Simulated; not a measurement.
# Li2BrF: a single-point run

Aim: a sound single-point run of Li2BrF. The structure is shown as the input types it. The cell is built on a prototype (ordering on rocksalt) and needn't be the phase found in nature.

Computed with an electronic-structure code (density functional or hybrid calculation with the settings of its input, plane waves (as first typed), unless a step's input says otherwise).

### Step 1. The system as given

It takes space group R-3m (No. 166, trigonal). Conventional cell: a = 3.471 Å, b = 3.471 Å, c = 16.405 Å, α = 90.00°, β = 90.00°, γ = 120.00°. F (site symmetry -3m) has 6 Li at 2.28 Å as nearest neighbours. Around Br (site symmetry -3m) lie 6 Li at 2.59 Å. Li (site symmetry 3m) is surrounded by 3 F at 2.28 Å and 3 Br at 2.59 Å.

As a file:

```
CELL_PARAMETERS angstrom
1.73538 1.00192 5.46846
-1.73538 1.00192 5.46846
0.00000 -2.00384 5.46846
ATOMIC_POSITIONS crystal
F 0.00000 0.00000 0.00000
Br 0.50000 0.50000 0.50000
Li 0.26702 0.26702 0.26702
Li 0.73298 0.73298 0.73298
```

### Step 2. The run

Input file input.yaml:

```yaml
crystal:
  lattice:
    - [1.7353772093, 1.0019204989, 5.468460142]
    - [-1.7353772093, 1.0019204989, 5.468460142]
    - [0.0, -2.0038409979, 5.468460142]
  atoms:
    - { symbol: F, position: [1.0, 0.0, 0.0] }
    - { symbol: Br, position: [0.5, 0.5, 0.5] }
    - { symbol: Li, position: [0.2670198432, 0.2670198432, 0.2670198432] }
    - { symbol: Li, position: [0.7329801568, 0.7329801568, 0.7329801568] }
kpoints:
  mp_grid: { grid: [6, 6, 6] }
hamiltonian:
  xc: pbesol
scf:
  occupations: { method: fixed }
  n_extra_bands: 5
  mixing: { beta: 5.0 }
  max_iter: 62
output:
  forces: true
  stress: true
  eigenvalues: true
```

The run is started by

```console
$ dft run input.yaml --threads 4 --pin off --max-ram 3686MiB --backend cpu --events-out ev --progress --plain --runs-dir out
```

**Question.** How will this run end, and is anything wrong with its input?

The run ended at the input check. The line that matters: «invalid value for `scf.mixing.beta`: must be finite and in (0, 1]; got 5»

Look at the input: scf.mixing.beta is 5.0. The number typed is not permitted for that setting.

What to do: delete scf.mixing.beta (the default then holds).

The run behind this (4 atoms in its input) lasted 0.02 s of wall time on 4 threads of Intel Xeon Platinum 8488C (Sapphire Rapids). The host was shared with other jobs. The program was a development build.
